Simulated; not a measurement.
# NaMgCu3: a trial structure relaxed, part 3 of 4

Aim: relax NaMgCu3 from this start, hexagonal perovskite (2H) type (P6_3/mmc, No. 194), and see where it ends.

DFT PBE, scalar-relativistic, plane waves, PAW.

## (4) Full relaxation

Input file input.yaml:

```yaml
crystal:
  lattice:
    - [6.1933298627, 0.0, 0.0]
    - [-3.0966649314, 5.3635809951, 0.0]
    - [0.0, 0.0, 5.787758479]
  atoms:
    - { symbol: Na, position: [0.3333333333, 0.6666666667, 0.75] }
    - { symbol: Na, position: [0.6666666667, 0.3333333333, 0.25] }
    - { symbol: Mg, position: [0.0, 0.0, 0.5] }
    - { symbol: Mg, position: [0.0, 0.0, 0.0] }
    - { symbol: Cu, position: [0.2037292952, 0.4074585904, 0.25] }
    - { symbol: Cu, position: [0.7962707048, 0.2037292952, 0.75] }
    - { symbol: Cu, position: [0.7962707048, 0.5925414096, 0.75] }
    - { symbol: Cu, position: [0.2037292952, 0.7962707048, 0.25] }
    - { symbol: Cu, position: [0.5925414096, 0.7962707048, 0.25] }
    - { symbol: Cu, position: [0.4074585904, 0.2037292952, 0.75] }
basis:
  ecutwfc: 420
kpoints:
  mp_grid: { grid: [6, 6, 8] }
hamiltonian:
  xc: pbe
scf:
  occupations: { method: gaussian, width: 0.1 }
output:
  forces: true
  stress: true
  eigenvalues: true
relax:
  adjacent_minimum: "off"
  f_tol: 0.01
  max_steps: 80
  cell: { stress_tol: 0.05 }
```

On the command line:

```console
dft run input.yaml --threads 1 --pin off --max-ram 2560MiB --backend cpu --events-out ev --progress --plain --runs-dir out
```

Log:

```text
Warning: RAYON_NUM_THREADS=1 ignored (pool sized by the plan → 1); use --threads N
Engine: dft, aarch64-unknown-linux-gnu
Pseudopotentials: kind: paw
Pseudopotential: Na, paw, valence charge 9, recommended cutoff 420 eV (normal), Na.paw
Pseudopotential: Mg, paw, valence charge 10, recommended cutoff 420 eV (normal), Mg.paw
Pseudopotential: Cu, paw, valence charge 19, recommended cutoff 420 eV (normal), Cu.paw
Functional definition: PBE
  parameter kappa = 0.804
  parameter beta = 0.06672455060314922
  exchange = pbe_x(kappa = kappa, mu = beta*pi^2/3)
  correlation = pbe_c(beta = beta)
Crystal: 10 atoms, lattice volume = 192.260 Å³
Basis set: ecut = 420 eV, 3769 PW (Γ), exchange–correlation on 90×90×80 points (8 copies of the dense FFT grid, shifted against one another)
Bands: 92, of which v1, the nominal top of the filled ones, is band 76 counted from 1 (75 counted from 0)
Symmetry: 24 space group operations
Space group: P63/mmc (ITA 194), of the structure as read, at distance tolerance 5.8e-5 Å
k-points: 35 of 288
Non-local potential: Na, projectors of the file, l = 0: 3, l = 1: 2, l = 2: 1
Non-local potential: Mg, projectors of the file, l = 0: 3, l = 1: 2, l = 2: 1
Non-local potential: Cu, projectors of the file, l = 0: 3, l = 1: 2, l = 2: 3, l = 3: 1
PAW form: soft (Blöchl's): semilocal exchange-correlation on the pseudo side does not see the compensation charge
PAW one-centre angular grid: Na, 110 points (default); XC on 64 Gauss nodes
PAW one-centre angular grid: Mg, 110 points (default); XC on 64 Gauss nodes
PAW one-centre angular grid: Cu, 590 points (default); XC on 64 Gauss nodes
Initial density: superposition of atomic densities (neutral atoms: chi_scale 0, normalization atom), corrected by the library's trained network
Initial wavefunctions: pseudopotential atomic-orbital guess
Functional: x = pbe(κ = 0.804, μ = 0.2195149727645171), c = pbe(β = 0.06672455060314922)
SCF iter   1: F=—  HF=-46568.199131 eV  |F-HF|=—  |Δ(HF+E_count)|=         —  Δρ=2.56e-3  dr2=8.00e-3  ethr=1.77e-3  ⟨swp⟩=5.4  Hψ=11739  notcnv=0  defer=71
preconditioner: auto → Kerker (q_TF=auto, 2.624 Å⁻¹)  [metal: Δε(μ)=0.029 eV  Ē_g=9.921 eV  σ=0.100 eV  W_gap=0.16  n_scr=70 (ndim 8)  ℏωp=24.5 eV  f_vac=0.009  D(μ)=3.77/eV (n_scr^D=20)]
SCF iter   2: F=—  HF=-46568.198552 eV  |F-HF|=—  |Δ(HF+E_count)|=   5.79e-4  Δρ=7.47e-4  dr2=1.58e-3  ethr=5.26e-6  ⟨swp⟩=2.0  Hψ=5441  notcnv=0  defer=91
SCF iter   3: F=—  HF=-46568.198493 eV  |F-HF|=—  |Δ(HF+E_count)|=   5.92e-5  Δρ=5.90e-4  dr2=9.92e-4  ethr=1.04e-6  ⟨swp⟩=2.4  Hψ=4039  notcnv=0  defer=91
SCF iter   4: F=—  HF=-46568.198364 eV  |F-HF|=—  |Δ(HF+E_count)|=   1.29e-4  Δρ=1.73e-4  dr2=1.99e-4  ethr=6.52e-7  ⟨swp⟩=2.0  Hψ=4178  notcnv=0  defer=91
SCF iter   5: F=—  HF=-46568.198295 eV  |F-HF|=—  |Δ(HF+E_count)|=   6.91e-5  Δρ=1.29e-4  dr2=3.80e-5  ethr=1.31e-7  ⟨swp⟩=2.1  Hψ=4400  notcnv=0  defer=91
SCF iter   6: F=—  HF=-46568.198338 eV  |F-HF|=—  |Δ(HF+E_count)|=   4.33e-5  Δρ=3.12e-5  dr2=2.78e-6  ethr=2.50e-8  ⟨swp⟩=2.0  Hψ=4681  notcnv=0  defer=91
SCF iter   7: F=—  HF=-46568.198338 eV  |F-HF|=—  |Δ(HF+E_count)|=   4.59e-8  Δρ=2.06e-5  dr2=7.37e-7  ethr=1.83e-9  ⟨swp⟩=2.0  Hψ=4681  notcnv=0  defer=91
SCF iter   8: F=—  HF=-46568.198338 eV  |F-HF|=—  |Δ(HF+E_count)|=   1.01e-7  Δρ=4.91e-6  dr2=7.41e-8  ethr=6.58e-11  ⟨swp⟩=8.2  Hψ=15805  notcnv=0
SCF iter   9: F=-46568.198338 eV  HF=-46568.198338 eV  |F-HF|=2.84e-10  |Δ(HF+E_count)|=   1.59e-8  Δρ=1.61e-6  dr2=7.39e-9  ethr=4.87e-11  ⟨swp⟩=3.9  Hψ=9249  notcnv=0
SCF 1 converged in 9 iterations: F = -46568.198338 eV  dr2 = 7.39e-9
relax step   1: F+E_penalty+E_count = -46568.19833793 eV  Δ(F+E_penalty+E_count) = +0.000e0 eV  max|allowed force component| = 4.194e-2 eV/Å  Δτ_max = 0.0000 Å  P = -0.040 GPa  Ω = 192.260 Å³  (9 SCF iters, dr2 threshold 1.00e-7 eV, accepted)
Crystal: 10 atoms, lattice volume = 192.070 Å³
Initial density: handed on by an earlier stage of this run
Initial wavefunctions: those handed on with the density
iter 1 solved again at ethr=2.19e-7 eV; its pass at ethr=3.10e-3 eV (dr2=3.34e-4 eV) is discarded
SCF iter   1: F=—  HF=-46568.200344 eV  |F-HF|=—  |Δ(HF+E_count)|=         —  Δρ=4.29e-4  dr2=2.64e-4  ethr=2.19e-7  ⟨swp⟩=3.0  Hψ=13516  notcnv=0
preconditioner: auto → Kerker (q_TF=auto, 2.624 Å⁻¹)  [metal: Δε(μ)=0.009 eV  Ē_g=9.903 eV  σ=0.100 eV  W_gap=0.05  n_scr=70 (ndim 8)  ℏωp=24.6 eV  f_vac=0.004  D(μ)=3.58/eV (n_scr^D=20)]
SCF iter   2: F=—  HF=-46568.200313 eV  |F-HF|=—  |Δ(HF+E_count)|=   3.06e-5  Δρ=2.16e-4  dr2=6.86e-5  ethr=1.74e-7  ⟨swp⟩=1.5  Hψ=3988  notcnv=0
SCF iter   3: F=—  HF=-46568.200317 eV  |F-HF|=—  |Δ(HF+E_count)|=   4.25e-6  Δρ=1.11e-4  dr2=1.81e-5  ethr=4.51e-8  ⟨swp⟩=2.0  Hψ=4990  notcnv=0
SCF iter   4: F=—  HF=-46568.200314 eV  |F-HF|=—  |Δ(HF+E_count)|=   3.20e-6  Δρ=2.95e-5  dr2=2.20e-6  ethr=1.19e-8  ⟨swp⟩=2.0  Hψ=4386  notcnv=0
iter 5 did not close the SCF: its close was put off for the readings that it lacked (scf_convergence_deferred on its scf_iter line)
SCF iter   5: F=-46568.200314 eV  HF=-46568.200314 eV  |F-HF|=2.58e-8  |Δ(HF+E_count)|=   4.83e-9  Δρ=7.54e-6  dr2=1.20e-7  ethr=1.45e-9  ⟨swp⟩=2.0  Hψ=4530  notcnv=0
SCF iter   6: F=-46568.200314 eV  HF=-46568.200314 eV  |F-HF|=7.64e-10  |Δ(HF+E_count)|=   3.39e-8  Δρ=2.73e-6  dr2=1.83e-8  ethr=7.86e-11  ⟨swp⟩=2.1  Hψ=10343  notcnv=0
SCF 2 converged in 6 iterations: F = -46568.200314 eV  dr2 = 1.83e-8
relax step   2: F+E_penalty+E_count = -46568.20031423 eV  Δ(F+E_penalty+E_count) = -1.976e-3 eV  max|allowed force component| = 2.412e-2 eV/Å  Δτ_max = 0.0029 Å  P = -0.010 GPa  Ω = 192.070 Å³  energy of the carried Pulay correction = +4.593e-5 eV  (6 SCF iters, dr2 threshold 1.83e-7 eV, accepted)
Crystal: 10 atoms, lattice volume = 191.749 Å³
Basis set: ecut = 420 eV, 3787 PW (Γ), exchange–correlation on 90×90×80 points (8 copies of the dense FFT grid, shifted against one another)
iter 1 solved again at ethr=7.62e-7 eV; its pass at ethr=3.10e-3 eV (dr2=1.16e-3 eV) is discarded
SCF iter   1: F=—  HF=-46568.202145 eV  |F-HF|=—  |Δ(HF+E_count)|=         —  Δρ=8.96e-4  dr2=1.15e-3  ethr=7.62e-7  ⟨swp⟩=2.1  Hψ=15382  notcnv=0
preconditioner: auto → Kerker (q_TF=auto, 2.625 Å⁻¹)  [metal: Δε(μ)=0.039 eV  Ē_g=9.903 eV  σ=0.100 eV  W_gap=0.21  n_scr=70 (ndim 8)  ℏωp=24.6 eV  f_vac=0.002  D(μ)=3.08/eV (n_scr^D=20)]
SCF iter   2: F=—  HF=-46568.201920 eV  |F-HF|=—  |Δ(HF+E_count)|=   2.25e-4  Δρ=4.83e-4  dr2=3.46e-4  ethr=7.56e-7  ⟨swp⟩=1.0  Hψ=3220  notcnv=0
SCF iter   3: F=—  HF=-46568.201866 eV  |F-HF|=—  |Δ(HF+E_count)|=   5.46e-5  Δρ=2.40e-4  dr2=8.22e-5  ethr=2.28e-7  ⟨swp⟩=2.0  Hψ=5569  notcnv=0
SCF iter   4: F=—  HF=-46568.201864 eV  |F-HF|=—  |Δ(HF+E_count)|=   1.97e-6  Δρ=6.51e-5  dr2=1.19e-5  ethr=5.41e-8  ⟨swp⟩=2.0  Hψ=4371  notcnv=0
SCF iter   5: F=—  HF=-46568.201864 eV  |F-HF|=—  |Δ(HF+E_count)|=   2.30e-8  Δρ=1.57e-5  dr2=6.37e-7  ethr=7.84e-9  ⟨swp⟩=2.0  Hψ=4396  notcnv=0
SCF iter   6: F=—  HF=-46568.201864 eV  |F-HF|=—  |Δ(HF+E_count)|=   1.68e-7  Δρ=6.74e-6  dr2=9.23e-8  ethr=4.19e-10  ⟨swp⟩=2.1  Hψ=4483  notcnv=0
SCF iter   7: F=-46568.201864 eV  HF=-46568.201864 eV  |F-HF|=9.23e-9  |Δ(HF+E_count)|=   3.06e-8  Δρ=2.51e-6  dr2=8.28e-9  ethr=5.75e-11  ⟨swp⟩=4.1  Hψ=10550  notcnv=0
SCF 3 converged in 7 iterations: F = -46568.201864 eV  dr2 = 8.28e-9
relax step   3: F+E_penalty+E_count = -46568.20186396 eV  Δ(F+E_penalty+E_count) = -1.550e-3 eV  max|allowed force component| = 1.193e-2 eV/Å  Δτ_max = 0.0064 Å  P = +0.027 GPa  Ω = 191.749 Å³  energy of the carried Pulay correction = +1.236e-4 eV  (7 SCF iters, dr2 threshold 8.74e-8 eV, accepted)
[... 11 lines left out ...]
relax step   4: F+E_penalty+E_count = -46568.20174590 eV  Δ(F+E_penalty+E_count) = +1.181e-4 eV  max|allowed force component| = 2.321e-2 eV/Å  Δτ_max = 0.0028 Å  P = -0.058 GPa  Ω = 192.014 Å³  energy of the carried Pulay correction = +5.958e-5 eV  (7 SCF iters, dr2 threshold 8.90e-9 eV, rejected (line search))
[... 13 lines left out ...]
relax step   5: F+E_penalty+E_count = -46568.20192152 eV  Δ(F+E_penalty+E_count) = -5.756e-5 eV  max|allowed force component| = 1.798e-3 eV/Å  Δτ_max = 0.0009 Å  P = +0.007 GPa  Ω = 191.813 Å³  energy of the carried Pulay correction = +1.080e-4 eV  (9 SCF iters, accepted)
Initial wavefunctions: pseudopotential atomic-orbital guess (no wavefunctions were taken with the density)
iter 1 solved again at ethr=5.96e-8 eV; its pass at ethr=3.10e-3 eV (dr2=9.06e-5 eV) is discarded
SCF iter   1: F=—  HF=-46568.200785 eV  |F-HF|=—  |Δ(HF+E_count)|=         —  Δρ=2.42e-4  dr2=2.40e-6  ethr=5.96e-8  ⟨swp⟩=3.1  Hψ=19826  notcnv=0
preconditioner: auto → Kerker (q_TF=auto, 2.625 Å⁻¹)  [metal: Δε(μ)=0.034 eV  Ē_g=9.906 eV  σ=0.100 eV  W_gap=0.19  n_scr=70 (ndim 8)  ℏωp=24.6 eV  f_vac=0.003  D(μ)=3.11/eV (n_scr^D=20)]
SCF iter   2: F=—  HF=-46568.201571 eV  |F-HF|=—  |Δ(HF+E_count)|=   7.86e-4  Δρ=1.23e-4  dr2=6.31e-7  ethr=1.58e-9  ⟨swp⟩=2.0  Hψ=5192  notcnv=0
SCF iter   3: F=—  HF=-46568.201886 eV  |F-HF|=—  |Δ(HF+E_count)|=   3.15e-4  Δρ=6.59e-6  dr2=3.41e-8  ethr=4.15e-10  ⟨swp⟩=2.0  Hψ=4986  notcnv=0
SCF iter   4: F=—  HF=-46568.201886 eV  |F-HF|=—  |Δ(HF+E_count)|=   1.91e-7  Δρ=7.76e-7  dr2=5.53e-10  ethr=2.24e-11  ⟨swp⟩=2.0  Hψ=4665  notcnv=0
SCF iter   5: F=—  HF=-46568.201886 eV  |F-HF|=—  |Δ(HF+E_count)|=   3.31e-9  Δρ=5.19e-7  dr2=3.84e-10  ethr=1.00e-12  ⟨swp⟩=2.2  Hψ=4636  notcnv=0
SCF iter   6: F=-46568.201886 eV  HF=-46568.201886 eV  |F-HF|=1.46e-11  |Δ(HF+E_count)|=  6.84e-10  Δρ=1.84e-7  dr2=7.16e-11  ethr=1.00e-12  ⟨swp⟩=3.2  Hψ=11190  notcnv=0
SCF 6 converged in 6 iterations: F = -46568.201886 eV  dr2 = 7.16e-11
relax step   6: F+E_penalty+E_count = -46568.20188647 eV  Δ(F+E_penalty+E_count) = +3.505e-5 eV  max|allowed force component| = 1.783e-3 eV/Å  Δτ_max = 0.0000 Å  P = +0.007 GPa  Ω = 191.813 Å³  stress off target by 3.51e-2 GPa  SCF on the basis re-selected at this cell (its energy is not comparable with the rows above)  (6 SCF iters)
basis re-selected at this cell: Δ(F+E_penalty+E_count) = +3.505e-5 eV, ΔP = +0.000 GPa vs the last step (what re-selecting the basis moved, of the pressure what is left beyond the Pulay correction that the steps carried, after the strain that the cell walked since its last selection, with what the two solves' SCF thresholds leave and, on support functions, any second-order correction that the steps lacked; it is no measure of the basis error at this ecutwfc). This SCF's stress stands 3.51e-2 GPa from its target on what of the cell is left free (relax.cell.stress_tol is 5.00e-2 GPa) and its largest allowed force component is 1.78e-3 eV/Å (relax.f_tol is 1.00e-2 eV/Å): within both
SCF converged after 6 iterations
Free energy (F): -46568.201886 eV
Harris-Foulkes:  -46568.201886 eV  (|F-HF|=1.46e-11)
Internal energy: -46568.186346 eV  (E = F + TS)
E sigma→0 (E₀):  -46568.194116 eV
Entropy (-TS):   -0.015540 eV (-1.554 meV/atom)
Fermi energy:    7.577967 eV
--- Per-component energies (eV) ---
  E_band       = -4172.914464
  E_kinetic    = 2192.950610
  E_local      = -37919.877180  (includes V_loc(G=0)·N_el)
  E_nonlocal   = 2784.313957
  E_hartree    = 16257.733538
  E_xc         = -663.497569
  E_vxc        = -854.812065  (∫ρ·V_xc dr)
  E_paw        = -11112.033381  (= ΣΔE_a)
  E_vpaw       = -2890.957994  (= ΣTr[D̂ρ^β])
  E_aug_tail   = 0.001766  (compensation charges beyond the density's cutoff)
  E_ewald      = -18107.778089
  E_smearing   = -0.015540  (= −TS)
  E_closure    = -0.000000  (closes the sum)
  Σ components = -46568.201886   (vs F -46568.201886, Δ=0.00e0)
--- Forces (eV/Å), atoms counted from 1 ---
  atom   1  Na     0.00000000     0.00000000     0.00000000
  atom   2  Na    -0.00000000    -0.00000000    -0.00000000
  atom   3  Mg    -0.00000000    -0.00000000     0.00000000
  atom   4  Mg    -0.00000000    -0.00000000    -0.00000000
  atom   5  Cu     0.00000000    -0.00178345     0.00000000
  atom   6  Cu     0.00154451    -0.00089172    -0.00000000
  atom   7  Cu    -0.00000000     0.00178345     0.00000000
  atom   8  Cu    -0.00154451     0.00089172     0.00000000
  atom   9  Cu     0.00154451     0.00089172     0.00000000
  atom  10  Cu    -0.00154451    -0.00089172     0.00000000
  max |Σ_I F_I| component: 9.87e-18 eV/Å
--- Stress (GPa, compression-positive) ---
       -0.006431      -0.000000       0.000000
       -0.000000      -0.006431       0.000000
        0.000000       0.000000       0.035119
  P = ⅓ Tr σ = 0.0074 GPa (0.074 kbar)
--- Band table (eV; the first three rows and the last of 35) ---
  k-point 0: bands = ["-104.5831", "-104.5831", "-104.5751", "-104.5751", "-104.5751", "-104.5751", "-67.6676", "-67.6629", "-62.0965", "-62.0964", "-62.0345", "-62.0345", "-62.0344", "-62.0344", "-61.9240", "-61.9240", "-61.9239", "-61.9239", "-61.9222", "-61.9216", "-61.9145", "-61.9145", "-61.9141", "-61.9141", "-61.9008", "-61.9006", "-44.1509", "-44.1508", "-34.4471", "-34.4254", "-34.4254", "-34.4195", "-34.4195", "-34.3893", "-16.0772", "-16.0772", "-16.0754", "-16.0754", "-16.0733", "-16.0709", "0.9981", "3.2257", "4.2025", "4.2936", "4.2936", "4.3243", "4.5012", "4.5012", "4.6437", "4.6839", "4.9517", "4.9517", "5.0163", "5.0242", "5.0242", "5.2590", "5.2590", "5.4142", "5.4142", "5.5243", "5.5243", "5.5294", "5.5294", "5.5423", "5.5482", "5.5482", "5.6235", "5.6235", "5.7678", "5.9293", "5.9316", "5.9915", "6.0575", "6.3733", "6.8652", "6.8652", "7.2532", "7.2532", "7.4526", "10.6914", "10.6914", "10.9561", "10.9561", "11.2806", "11.2806", "12.4125", "12.5413", "12.7408", "12.7408", "13.6158", "14.1618", "16.9719"]
  k-point 1: bands = ["-104.5831", "-104.5831", "-104.5751", "-104.5751", "-104.5751", "-104.5751", "-67.6674", "-67.6630", "-62.0965", "-62.0964", "-62.0345", "-62.0345", "-62.0344", "-62.0344", "-61.9240", "-61.9240", "-61.9239", "-61.9239", "-61.9222", "-61.9216", "-61.9144", "-61.9144", "-61.9142", "-61.9142", "-61.9008", "-61.9006", "-44.1509", "-44.1508", "-34.4449", "-34.4252", "-34.4252", "-34.4197", "-34.4197", "-34.3915", "-16.0771", "-16.0771", "-16.0755", "-16.0755", "-16.0733", "-16.0711", "1.0637", "3.1308", "4.2098", "4.3039", "4.3039", "4.3323", "4.4957", "4.4957", "4.6150", "4.6726", "4.9488", "4.9488", "5.0109", "5.0109", "5.0347", "5.2775", "5.2775", "5.4177", "5.4177", "5.5226", "5.5226", "5.5347", "5.5347", "5.5486", "5.5486", "5.5493", "5.5654", "5.6235", "5.6235", "5.7556", "5.9349", "5.9748", "5.9904", "6.7419", "6.9056", "6.9056", "7.3290", "7.3290", "7.7299", "9.8178", "9.8178", "10.7465", "10.7465", "11.9674", "11.9674", "12.0018", "12.2925", "13.3829", "13.3829", "14.1112", "14.6578", "17.0533"]
  k-point 2: bands = ["-104.5831", "-104.5831", "-104.5751", "-104.5751", "-104.5751", "-104.5751", "-67.6669", "-67.6636", "-62.0965", "-62.0964", "-62.0345", "-62.0345", "-62.0344", "-62.0344", "-61.9240", "-61.9240", "-61.9239", "-61.9239", "-61.9221", "-61.9217", "-61.9144", "-61.9144", "-61.9142", "-61.9142", "-61.9008", "-61.9006", "-44.1508", "-44.1508", "-34.4387", "-34.4246", "-34.4246", "-34.4204", "-34.4204", "-34.3978", "-16.0769", "-16.0769", "-16.0756", "-16.0756", "-16.0731", "-16.0714", "1.2576", "2.8488", "4.2328", "4.3317", "4.3317", "4.3541", "4.4787", "4.4787", "4.5531", "4.6039", "4.9427", "4.9427", "4.9822", "4.9822", "5.0628", "5.1758", "5.3236", "5.3236", "5.4222", "5.4222", "5.5247", "5.5247", "5.5447", "5.5447", "5.5489", "5.5489", "5.5696", "5.6201", "5.6201", "5.7245", "5.9474", "5.9869", "6.1015", "6.8198", "7.0348", "7.0348", "7.5477", "7.5477", "8.4912", "8.9810", "8.9810", "9.9272", "9.9272", "11.3003", "12.1181", "13.2140", "13.2140", "14.4984", "14.4984", "15.0616", "15.4663", "16.3067"]
  k-point 34: bands = ["-104.5831", "-104.5831", "-104.5750", "-104.5750", "-104.5750", "-104.5750", "-67.6652", "-67.6652", "-62.0964", "-62.0964", "-62.0345", "-62.0345", "-62.0344", "-62.0344", "-61.9240", "-61.9240", "-61.9239", "-61.9239", "-61.9219", "-61.9219", "-61.9143", "-61.9143", "-61.9143", "-61.9143", "-61.9007", "-61.9007", "-44.1508", "-44.1508", "-34.4225", "-34.4225", "-34.4225", "-34.4225", "-34.4183", "-34.4183", "-16.0769", "-16.0769", "-16.0764", "-16.0764", "-16.0720", "-16.0720", "3.1375", "3.1375", "3.1891", "3.1891", "4.5089", "4.5089", "4.5418", "4.5418", "4.6638", "4.6638", "4.7463", "4.7463", "5.0198", "5.0198", "5.1053", "5.1053", "5.1077", "5.1077", "5.1900", "5.1900", "5.2563", "5.2563", "5.4165", "5.4165", "5.5440", "5.5440", "5.5977", "5.5977", "5.7018", "5.7018", "5.7406", "5.7406", "5.7474", "5.7474", "5.8101", "5.8101", "9.3523", "9.3523", "10.0347", "10.0347", "10.3231", "10.3231", "12.7636", "12.7636", "13.0516", "13.0516", "13.2432", "13.2432", "15.2477", "15.2477", "15.2755", "15.2755"]
--- Relaxed structure (5 steps of the walk, 4 accepted, 1 SCFs on fresh bases) ---
  F+E_penalty+E_count = -46568.20188647 eV   max|allowed force component| = 1.783e-3 eV/Å   (the final SCF, on the basis selected at the relaxed cell)
  cell:  # Å, volume = 191.8134 Å³
    - [6.224923318335546, 2.9014982996755606e-11, -3.918786856549863e-30]
    - [-3.1124616591929, 5.390941730274202, -7.268761770339582e-19]
    - [-6.1480376366963395e-33, -7.843610007307109e-19, 5.715844551878632]
  atoms:
    - { symbol: Na, position: [0.33333333333333326, 0.6666666666666666, 0.7499999999999999] }
    - { symbol: Na, position: [0.6666666666666666, 0.33333333333333326, 0.24999999999999997] }
    - { symbol: Mg, position: [-2.03398346540971e-20, -1.6171317982818714e-20, 0.49999999999999994] }
    - { symbol: Mg, position: [-2.03398346540971e-20, -1.6171317982818717e-20, 9.826795447071306e-36] }
    - { symbol: Cu, position: [0.20450976726442524, 0.4090195345288504, 0.24999999999999997] }
    - { symbol: Cu, position: [0.7954902327355746, 0.20450976726442524, 0.7499999999999999] }
    - { symbol: Cu, position: [0.7954902327355746, 0.5909804654711494, 0.7499999999999999] }
    - { symbol: Cu, position: [0.2045097672644252, 0.7954902327355745, 0.24999999999999997] }
    - { symbol: Cu, position: [0.5909804654711492, 0.7954902327355744, 0.24999999999999997] }
    - { symbol: Cu, position: [0.40901953452885054, 0.20450976726442524, 0.7499999999999999] }
```

Run time: 4 min. Hardware: 1 thread of Arm Neoverse V1, shared host; peak memory 0.73 GiB.

Step by step:

```csv
step,energy from step 1 (eV/cell),largest force component (eV/Å),pressure (GPa),volume (Å³)
1,0.0000,0.0419,-0.04,192.26
2,-0.0020,0.0241,-0.01,192.07
3,-0.0035,0.0119,0.03,191.75
4,-0.0034,0.0232,-0.06,192.01
5,-0.0036,0.0018,0.01,191.81
6,-0.0035,0.0018,0.01,191.81
```

Step 1 is the start. Step 6 repeats the geometry before it on a plane-wave basis chosen anew for that cell, so its energy need not be comparable with the rows above. Step 4 was tried and not accepted.

|  | before | after | change |
| --- | --- | --- | --- |
| a (Å) | 6.193 | 6.225 | +0.5 % |
| b (Å) | 6.193 | 6.225 | +0.5 % |
| c (Å) | 5.788 | 5.716 | -1.2 % |
| volume (Å³/atom) | 19.23 | 19.18 | -0.2 % |
| shortest distance (Å) | 2.408 | 2.406 | -0.1 % |
| space group (0.01 Å) | P6_3/mmc | P6_3/mmc | same |

The run keeps the 24 symmetry operations of the start, so it could not have lowered the symmetry.

(Continued in part 4 of 4.)
